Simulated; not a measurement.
# Sn2PbO2: from a guess to a relaxed structure, part 3 of 3

Aim: relax a trial structure of Sn2PbO2 and see where it ends.

DFT PBE, scalar-relativistic, plane waves, PAW. Earlier steps stand in the parts before.

### Step 4. Final relaxation

The end of the coarse run is made exact in the group found at a tolerance of 0.06 Å and reduced to its primitive cell.

input.yaml

```yaml
crystal:
  lattice:
    - [5.1009974535, 0.0, 0.0]
    - [-2.5504987268, 4.4175933794, 0.0]
    - [0.0, 0.0, 4.3240438842]
  atoms:
    - { symbol: Sn, position: [0.3333333333, 0.6666666667, 0.5] }
    - { symbol: Sn, position: [0.6666666667, 0.3333333333, 0.5] }
    - { symbol: Pb, position: [0.0, 0.0, 0.0] }
    - { symbol: O, position: [0.3333333333, 0.6666666667, 0.0] }
    - { symbol: O, position: [0.6666666667, 0.3333333333, 0.0] }
basis:
  ecutwfc: 420
kpoints:
  mp_grid: { grid: [12, 12, 10] }
hamiltonian:
  xc: pbe
scf:
  occupations: { method: gaussian, width: 0.1 }
output:
  forces: true
  stress: true
  eigenvalues: true
relax:
  adjacent_minimum: "off"
  f_tol: 0.01
  max_steps: 80
  cell: { stress_tol: 0.05 }
```

Command:

```bash
$ dft run input.yaml --threads 1 --pin off --max-ram 2560MiB --backend cpu --events-out ev --progress --plain --runs-dir out
```

Standard output:

```text
Warning: RAYON_NUM_THREADS=1 ignored (pool sized by the plan → 1); use --threads N
Engine: dft, x86_64-unknown-linux-gnu
Pseudopotentials: kind: paw
Pseudopotential: Sn, paw, valence charge 14, recommended cutoff 420 eV (normal), Sn.paw
Pseudopotential: Pb, paw, valence charge 14, recommended cutoff 420 eV (normal), Pb.paw
Pseudopotential: O, paw, valence charge 6, recommended cutoff 420 eV (normal), O.paw
Functional definition: PBE
  parameter kappa = 0.804
  parameter beta = 0.06672455060314922
  exchange = pbe_x(kappa = kappa, mu = beta*pi^2/3)
  correlation = pbe_c(beta = beta)
Crystal: 5 atoms, lattice volume = 97.439 Å³
Basis set: ecut = 420 eV, 1941 PW (Γ), exchange–correlation on 72×72×60 points (8 copies of the dense FFT grid, shifted against one another)
Bands: 33, of which v1, the nominal top of the filled ones, is band 27 counted from 1 (26 counted from 0)
Symmetry: 24 space group operations
Space group: P6/mmm (ITA 191), of the structure as read, at distance tolerance 4.6e-5 Å
k-points: 114 of 1440
Non-local potential: Sn, projectors of the file, l = 0: 2, l = 1: 2, l = 2: 2, l = 3: 2
Non-local potential: Pb, projectors of the file, l = 0: 2, l = 1: 2, l = 2: 2, l = 3: 2
Non-local potential: O, projectors of the file, l = 0: 2, l = 1: 2, l = 2: 1
PAW form: soft (Blöchl's): semilocal exchange-correlation on the pseudo side does not see the compensation charge
PAW one-centre angular grid: Sn, 590 points (default); XC on 64 Gauss nodes
PAW one-centre angular grid: Pb, 590 points (default); XC on 64 Gauss nodes
PAW one-centre angular grid: O, 110 points (default); XC on 64 Gauss nodes
Initial density: superposition of atomic densities (neutral atoms: chi_scale 0, normalization atom), corrected by the library's trained network
Initial wavefunctions: pseudopotential atomic-orbital guess
Functional: x = pbe(κ = 0.804, μ = 0.2195149727645171), c = pbe(β = 0.06672455060314922)
SCF iter   1: F=—  HF=-25087.488766 eV  |F-HF|=—  |Δ(HF+E_count)|=         —  Δρ=7.06e-3  dr2=4.15e-2  ethr=1.77e-3  ⟨swp⟩=7.6  Hψ=18083  notcnv=0
preconditioner: auto → Kerker (q_TF=auto, 2.473 Å⁻¹)  [metal: Δε(μ)=0.025 eV  Ē_g=17.073 eV  σ=0.100 eV  W_gap=0.14  n_scr=26 (ndim 8)  ℏωp=27.6 eV  f_vac=0.000  D(μ)=0.66/eV (n_scr^D=0)]
SCF iter   2: F=—  HF=-25087.482086 eV  |F-HF|=—  |Δ(HF+E_count)|=   6.68e-3  Δρ=3.44e-3  dr2=1.21e-2  ethr=7.68e-5  ⟨swp⟩=1.1  Hψ=4688  notcnv=0  defer=1
SCF iter   3: F=—  HF=-25087.479587 eV  |F-HF|=—  |Δ(HF+E_count)|=   2.50e-3  Δρ=6.65e-4  dr2=9.53e-4  ethr=2.25e-5  ⟨swp⟩=2.8  Hψ=6338  notcnv=0  defer=4
SCF iter   4: F=—  HF=-25087.479257 eV  |F-HF|=—  |Δ(HF+E_count)|=   3.30e-4  Δρ=2.75e-4  dr2=2.24e-4  ethr=1.76e-6  ⟨swp⟩=2.3  Hψ=6595  notcnv=0  defer=4
SCF iter   5: F=—  HF=-25087.479182 eV  |F-HF|=—  |Δ(HF+E_count)|=   7.46e-5  Δρ=7.92e-5  dr2=1.11e-5  ethr=4.14e-7  ⟨swp⟩=2.1  Hψ=4456  notcnv=0  defer=4
SCF iter   6: F=—  HF=-25087.479175 eV  |F-HF|=—  |Δ(HF+E_count)|=   7.48e-6  Δρ=2.17e-5  dr2=6.99e-7  ethr=2.05e-8  ⟨swp⟩=2.6  Hψ=6330  notcnv=0  defer=4
SCF iter   7: F=-25087.479175 eV  HF=-25087.479175 eV  |F-HF|=3.36e-8  |Δ(HF+E_count)|=   3.60e-8  Δρ=5.32e-6  dr2=6.76e-8  ethr=1.85e-10  ⟨swp⟩=10.1  Hψ=18289  notcnv=0
SCF 1 converged in 7 iterations: F = -25087.479175 eV  dr2 = 6.76e-8
relax step   1: F+E_penalty+E_count = -25087.47917488 eV  Δ(F+E_penalty+E_count) = +0.000e0 eV  max|allowed force component| = 4.695e-17 eV/Å  Δτ_max = 0.0000 Å  P = -0.355 GPa  Ω = 97.439 Å³  (7 SCF iters, dr2 threshold 1.00e-7 eV, accepted)
Crystal: 5 atoms, lattice volume = 96.176 Å³
Initial density: handed on by an earlier stage of this run
Initial wavefunctions: those handed on with the density
iter 1 solved again at ethr=1.00e-6 eV; its pass at ethr=3.10e-3 eV (dr2=5.41e-4 eV) is discarded
SCF iter   1: F=—  HF=-25087.481543 eV  |F-HF|=—  |Δ(HF+E_count)|=         —  Δρ=6.16e-4  dr2=5.01e-4  ethr=1.00e-6  ⟨swp⟩=2.6  Hψ=21360  notcnv=0
preconditioner: auto → Kerker (q_TF=auto, 2.478 Å⁻¹)  [metal: Δε(μ)=0.091 eV  Ē_g=17.161 eV  σ=0.100 eV  W_gap=0.48  n_scr=20 (ndim 8)  ℏωp=27.8 eV  f_vac=0.000  D(μ)=0.62/eV (n_scr^D=0)]
SCF iter   2: F=—  HF=-25087.481501 eV  |F-HF|=—  |Δ(HF+E_count)|=   4.18e-5  Δρ=3.94e-4  dr2=2.47e-4  ethr=9.28e-7  ⟨swp⟩=1.0  Hψ=3762  notcnv=0
SCF iter   3: F=—  HF=-25087.481448 eV  |F-HF|=—  |Δ(HF+E_count)|=   5.34e-5  Δρ=6.97e-5  dr2=9.14e-6  ethr=4.56e-7  ⟨swp⟩=2.1  Hψ=4629  notcnv=0
SCF iter   4: F=—  HF=-25087.481446 eV  |F-HF|=—  |Δ(HF+E_count)|=   1.68e-6  Δρ=2.51e-5  dr2=1.15e-6  ethr=1.69e-8  ⟨swp⟩=2.3  Hψ=5484  notcnv=0
iter 5 did not close the SCF: its close was put off for the readings that it lacked (scf_convergence_deferred on its scf_iter line)
SCF iter   5: F=-25087.481446 eV  HF=-25087.481446 eV  |F-HF|=1.06e-7  |Δ(HF+E_count)|=   4.09e-7  Δρ=8.55e-6  dr2=1.62e-7  ethr=2.13e-9  ⟨swp⟩=2.8  Hψ=7110  notcnv=0
SCF iter   6: F=-25087.481446 eV  HF=-25087.481446 eV  |F-HF|=3.91e-9  |Δ(HF+E_count)|=   4.83e-8  Δρ=2.51e-6  dr2=1.31e-8  ethr=2.99e-10  ⟨swp⟩=3.6  Hψ=15790  notcnv=0
SCF 2 converged in 6 iterations: F = -25087.481446 eV  dr2 = 1.31e-8
relax step   2: F+E_penalty+E_count = -25087.48144559 eV  Δ(F+E_penalty+E_count) = -2.271e-3 eV  max|allowed force component| = 8.697e-17 eV/Å  Δτ_max = 0.0000 Å  P = +0.451 GPa  Ω = 96.176 Å³  energy of the carried Pulay correction = +2.452e-3 eV  (6 SCF iters, dr2 threshold 4.65e-7 eV, rejected (line search))
Crystal: 5 atoms, lattice volume = 96.850 Å³
iter 1 solved again at ethr=3.19e-7 eV; its pass at ethr=3.10e-3 eV (dr2=1.72e-4 eV) is discarded
SCF iter   1: F=—  HF=-25087.481152 eV  |F-HF|=—  |Δ(HF+E_count)|=         —  Δρ=3.27e-4  dr2=1.44e-4  ethr=3.19e-7  ⟨swp⟩=3.0  Hψ=20336  notcnv=0
preconditioner: auto → Kerker (q_TF=auto, 2.475 Å⁻¹)  [metal: Δε(μ)=0.074 eV  Ē_g=17.128 eV  σ=0.100 eV  W_gap=0.39  n_scr=26 (ndim 8)  ℏωp=27.7 eV  f_vac=0.000  D(μ)=0.62/eV (n_scr^D=0)]
SCF iter   2: F=—  HF=-25087.481142 eV  |F-HF|=—  |Δ(HF+E_count)|=   1.06e-5  Δρ=2.09e-4  dr2=7.12e-5  ethr=2.67e-7  ⟨swp⟩=1.0  Hψ=3762  notcnv=0
SCF iter   3: F=—  HF=-25087.481121 eV  |F-HF|=—  |Δ(HF+E_count)|=   2.07e-5  Δρ=3.71e-5  dr2=2.82e-6  ethr=1.32e-7  ⟨swp⟩=2.2  Hψ=4772  notcnv=0
SCF iter   4: F=—  HF=-25087.481121 eV  |F-HF|=—  |Δ(HF+E_count)|=   8.93e-8  Δρ=1.58e-5  dr2=4.27e-7  ethr=5.22e-9  ⟨swp⟩=2.2  Hψ=5342  notcnv=0
SCF iter   5: F=—  HF=-25087.481121 eV  |F-HF|=—  |Δ(HF+E_count)|=   1.49e-7  Δρ=4.87e-6  dr2=5.64e-8  ethr=7.91e-10  ⟨swp⟩=2.8  Hψ=7146  notcnv=0
SCF iter   6: F=—  HF=-25087.481121 eV  |F-HF|=—  |Δ(HF+E_count)|=   1.63e-8  Δρ=1.50e-6  dr2=4.73e-9  ethr=1.04e-10  ⟨swp⟩=2.1  Hψ=5035  notcnv=0
SCF iter   7: F=—  HF=-25087.481121 eV  |F-HF|=—  |Δ(HF+E_count)|=  4.33e-10  Δρ=5.46e-7  dr2=7.18e-10  ethr=8.77e-12  ⟨swp⟩=2.0  Hψ=5364  notcnv=0
SCF iter   8: F=—  HF=-25087.481121 eV  |F-HF|=—  |Δ(HF+E_count)|=  6.91e-11  Δρ=2.04e-7  dr2=5.64e-11  ethr=1.33e-12  ⟨swp⟩=2.1  Hψ=4875  notcnv=0
SCF iter   9: F=-25087.481121 eV  HF=-25087.481121 eV  |F-HF|=3.64e-12  |Δ(HF+E_count)|=  7.28e-12  Δρ=5.14e-8  dr2=2.91e-12  ethr=1.00e-12  ⟨swp⟩=4.7  Hψ=12324  notcnv=0
SCF 3 converged in 9 iterations: F = -25087.481121 eV  dr2 = 2.91e-12
relax step   3: F+E_penalty+E_count = -25087.48112069 eV  Δ(F+E_penalty+E_count) = -1.946e-3 eV  max|allowed force component| = 5.204e-17 eV/Å  Δτ_max = 0.0000 Å  P = +0.005 GPa  Ω = 96.850 Å³  energy of the carried Pulay correction = +1.139e-3 eV  (9 SCF iters, accepted)
Initial wavefunctions: pseudopotential atomic-orbital guess (no wavefunctions were taken with the density)
iter 1 solved again at ethr=2.76e-7 eV; its pass at ethr=3.10e-3 eV (dr2=1.49e-4 eV) is discarded
SCF iter   1: F=—  HF=-25087.480001 eV  |F-HF|=—  |Δ(HF+E_count)|=         —  Δρ=3.75e-5  dr2=2.39e-7  ethr=2.76e-7  ⟨swp⟩=3.0  Hψ=26574  notcnv=0
preconditioner: auto → Kerker (q_TF=auto, 2.475 Å⁻¹)  [metal: Δε(μ)=0.078 eV  Ē_g=17.129 eV  σ=0.100 eV  W_gap=0.41  n_scr=26 (ndim 8)  ℏωp=27.7 eV  f_vac=0.000  D(μ)=0.62/eV (n_scr^D=0)]
SCF iter   2: F=—  HF=-25087.479995 eV  |F-HF|=—  |Δ(HF+E_count)|=   5.80e-6  Δρ=1.76e-5  dr2=3.89e-8  ethr=4.42e-10  ⟨swp⟩=3.0  Hψ=7344  notcnv=0
SCF iter   3: F=—  HF=-25087.479996 eV  |F-HF|=—  |Δ(HF+E_count)|=   1.04e-7  Δρ=3.84e-6  dr2=3.47e-9  ethr=7.21e-11  ⟨swp⟩=2.0  Hψ=5644  notcnv=0
SCF iter   4: F=—  HF=-25087.479996 eV  |F-HF|=—  |Δ(HF+E_count)|=   5.22e-9  Δρ=2.84e-7  dr2=7.71e-11  ethr=6.43e-12  ⟨swp⟩=2.2  Hψ=5988  notcnv=0
iter 5 did not close the SCF: its close was put off for the readings that it lacked (scf_convergence_deferred on its scf_iter line)
SCF iter   5: F=-25087.479996 eV  HF=-25087.479996 eV  |F-HF|=3.27e-11  |Δ(HF+E_count)|=  1.46e-11  Δρ=9.61e-8  dr2=2.47e-11  ethr=1.00e-12  ⟨swp⟩=1.0  Hψ=3787  notcnv=0
SCF iter   6: F=-25087.479996 eV  HF=-25087.479996 eV  |F-HF|=1.46e-11  |Δ(HF+E_count)|=  7.28e-12  Δρ=4.04e-8  dr2=3.66e-12  ethr=1.00e-12  ⟨swp⟩=4.1  Hψ=13015  notcnv=0
SCF 4 converged in 6 iterations: F = -25087.479996 eV  dr2 = 3.66e-12
relax step   4: F+E_penalty+E_count = -25087.47999555 eV  Δ(F+E_penalty+E_count) = +1.125e-3 eV  max|allowed force component| = 7.008e-17 eV/Å  Δτ_max = 0.0000 Å  P = -0.012 GPa  Ω = 96.850 Å³  stress off target by 3.11e-2 GPa  SCF on the basis re-selected at this cell (its energy is not comparable with the rows above)  (6 SCF iters)
basis re-selected at this cell: Δ(F+E_penalty+E_count) = +1.125e-3 eV, ΔP = -0.017 GPa vs the last step (what re-selecting the basis moved, of the pressure what is left beyond the Pulay correction that the steps carried, after the strain that the cell walked since its last selection, with what the two solves' SCF thresholds leave and, on support functions, any second-order correction that the steps lacked; it is no measure of the basis error at this ecutwfc). This SCF's stress stands 3.11e-2 GPa from its target on what of the cell is left free (relax.cell.stress_tol is 5.00e-2 GPa) and its largest allowed force component is 7.01e-17 eV/Å (relax.f_tol is 1.00e-2 eV/Å): within both
SCF converged after 6 iterations
Free energy (F): -25087.479996 eV
Harris-Foulkes:  -25087.479996 eV  (|F-HF|=1.46e-11)
Internal energy: -25087.476871 eV  (E = F + TS)
E sigma→0 (E₀):  -25087.478433 eV
Entropy (-TS):   -0.003124 eV (-0.625 meV/atom)
Fermi energy:    10.293129 eV
--- Per-component energies (eV) ---
  E_band       = -191.511960
  E_kinetic    = 1006.381362
  E_local      = -3310.304675  (includes V_loc(G=0)·N_el)
  E_nonlocal   = 382.988203
  E_hartree    = 1679.236591
  E_xc         = -1131.473176
  E_vxc        = -510.454953  (∫ρ·V_xc dr)
  E_paw        = -18995.743810  (= ΣΔE_a)
  E_vpaw       = -1118.599889  (= ΣTr[D̂ρ^β])
  E_aug_tail   = 0.004788  (compensation charges beyond the density's cutoff)
  E_ewald      = -4718.566153
  E_smearing   = -0.003124  (= −TS)
  E_closure    = 0.000000  (closes the sum)
  Σ components = -25087.479996   (vs F -25087.479996, Δ=0.00e0)
--- Forces (eV/Å), atoms counted from 1 ---
  atom   1  Sn    -0.00000000     0.00000000     0.00000000
  atom   2  Sn     0.00000000    -0.00000000     0.00000000
  atom   3  Pb     0.00000000    -0.00000000     0.00000000
  atom   4  O      0.00000000    -0.00000000     0.00000000
  atom   5  O     -0.00000000     0.00000000     0.00000000
  max |Σ_I F_I| component: 1.97e-17 eV/Å
--- Stress (GPa, compression-positive) ---
       -0.031137       0.000000      -0.000000
        0.000000      -0.031137       0.000000
       -0.000000       0.000000       0.025321
  P = ⅓ Tr σ = -0.0123 GPa (-0.123 kbar)
--- Band table (eV; the first three rows and the last of 114) ---
  k-point 0: bands = ["-11.2902", "-11.0939", "-11.0407", "-11.0407", "-10.9290", "-10.9290", "-10.8978", "-10.8978", "-10.8156", "-10.8156", "-7.3572", "-7.0379", "-7.0379", "-6.9640", "-6.9640", "-6.9020", "-6.3451", "1.3134", "4.2057", "4.6152", "5.8667", "6.3456", "6.3456", "7.3095", "7.3095", "9.0352", "10.8920", "10.8920", "11.7967", "11.7967", "12.0877", "16.7347", "16.7785"]
  k-point 1: bands = ["-11.2684", "-11.0718", "-11.0407", "-11.0407", "-10.9301", "-10.9301", "-10.8979", "-10.8979", "-10.8163", "-10.8163", "-7.3728", "-7.0389", "-7.0389", "-6.9635", "-6.9635", "-6.9000", "-6.3837", "1.2313", "3.4707", "5.6065", "5.6492", "6.4084", "6.4084", "7.3574", "7.3574", "9.4348", "10.7465", "10.7465", "11.7877", "11.8210", "11.8210", "16.2388", "16.2388"]
  k-point 2: bands = ["-11.2099", "-11.0406", "-11.0406", "-11.0124", "-10.9330", "-10.9330", "-10.8980", "-10.8980", "-10.8180", "-10.8180", "-7.4162", "-7.0418", "-7.0418", "-6.9623", "-6.9623", "-6.8940", "-6.4864", "0.9784", "2.9152", "5.2230", "6.5888", "6.5888", "6.9018", "7.4886", "7.4886", "10.3617", "10.3617", "10.3825", "11.1927", "11.8923", "11.8923", "15.2627", "15.2627"]
  k-point 113: bands = ["-11.1677", "-11.0613", "-11.0613", "-10.9575", "-10.8830", "-10.8830", "-10.8493", "-10.8493", "-10.8066", "-10.7592", "-7.2726", "-7.2726", "-7.0575", "-7.0575", "-7.0152", "-6.7451", "-6.7451", "1.9761", "2.0376", "2.0376", "6.1067", "7.2842", "7.2842", "8.0388", "8.9632", "9.5405", "9.5405", "12.3757", "12.6390", "12.6390", "14.0320", "14.0320", "16.5843"]
--- Relaxed structure (3 steps of the walk, 2 accepted, 1 SCFs on fresh bases) ---
  F+E_penalty+E_count = -25087.47999555 eV   max|allowed force component| = 7.008e-17 eV/Å   (the final SCF, on the basis selected at the relaxed cell)
  cell:  # Å, volume = 96.8500 Å³
    - [5.085865450940812, 2.878181673160226e-11, 2.846584080795407e-34]
    - [-2.542932725495332, 4.404488680729952, -2.655899104403741e-34]
    - [2.4130093374136027e-34, -1.2065046687068013e-34, 4.323539768426128]
  atoms:
    - { symbol: Sn, position: [0.3333333333333333, 0.6666666666666666, 0.49999999999999994] }
    - { symbol: Sn, position: [0.6666666666666666, 0.3333333333333333, 0.49999999999999994] }
    - { symbol: Pb, position: [-2.5709790178418288e-36, -1.489557792721219e-35, 0.0] }
    - { symbol: O, position: [0.3333333333333333, 0.6666666666666666, -2.6727647100921956e-51] }
    - { symbol: O, position: [0.6666666666666666, 0.3333333333333333, -5.345529420184391e-51] }
```

Wall time 2.1 min (1 thread of Intel Xeon Platinum 8259CL at 2.50GHz (Skylake/Cascade Lake), shared host); peak memory 0.66 GiB.

Relaxation path:

```
step  E - E(step 1) (eV/cell)  largest force component (eV/Å)  pressure (GPa)  volume (Å³)
   1                   0.0000                          0.0000           -0.36        97.44
   2                  -0.0023                          0.0000            0.45        96.18
   3                  -0.0019                          0.0000            0.00        96.85
   4                  -0.0008                          0.0000           -0.01        96.85
```

Step 1 is the start. Step 4 repeats the geometry before it on a plane-wave basis chosen anew for that cell, so its energy need not be comparable with the rows above. Step 2 was tried and not accepted. The walk judges its steps with a correction for the finite basis (Pulay term) that this column leaves out, so accepted steps can climb here and lower ones be refused.

|  | before | after | change |
| --- | --- | --- | --- |
| a (Å) | 5.101 | 5.086 | -0.3 % |
| b (Å) | 5.101 | 5.086 | -0.3 % |
| c (Å) | 4.324 | 4.324 | 0.0 % |
| volume (Å³/atom) | 19.49 | 19.37 | -0.6 % |
| shortest distance (Å) | 2.162 | 2.162 | 0.0 % |
| space group (0.01 Å) | P6/mmm | P6/mmm | same |

The run keeps the 24 symmetry operations of the start, so it could not have lowered the symmetry.

### Step 5. Results

The summary covers parts 1 to 3. Changes of volume or cell count from the first structure of part 1.

| quantity | value |
| --- | --- |
| symmetry at the end (tolerance 0.05 Å) | space group P6/mmm (No. 191) |
| conventional cell | a = 5.086 Å, b = 5.086 Å, c = 4.324 Å, α = 90.00°, β = 90.00°, γ = 120.00° |
| volume | 19.37 Å³/atom |
| energy over the elements (uncorrected; H, N, O, F and Cl as molecules), grey Sn | -0.54 eV/atom |
| gap on the mesh | none (metal) |

The space group P6/mmm (No. 191) is kept, and the volume per atom shrinks by 12.5 % from the first guess. A negative formation energy is needed for stability but isn't enough; other structures and compounds were not set against it here. No finished test with a distortion of lower symmetry is shown, so the end may be a saddle point. Spin-orbit coupling is left out for Pb.
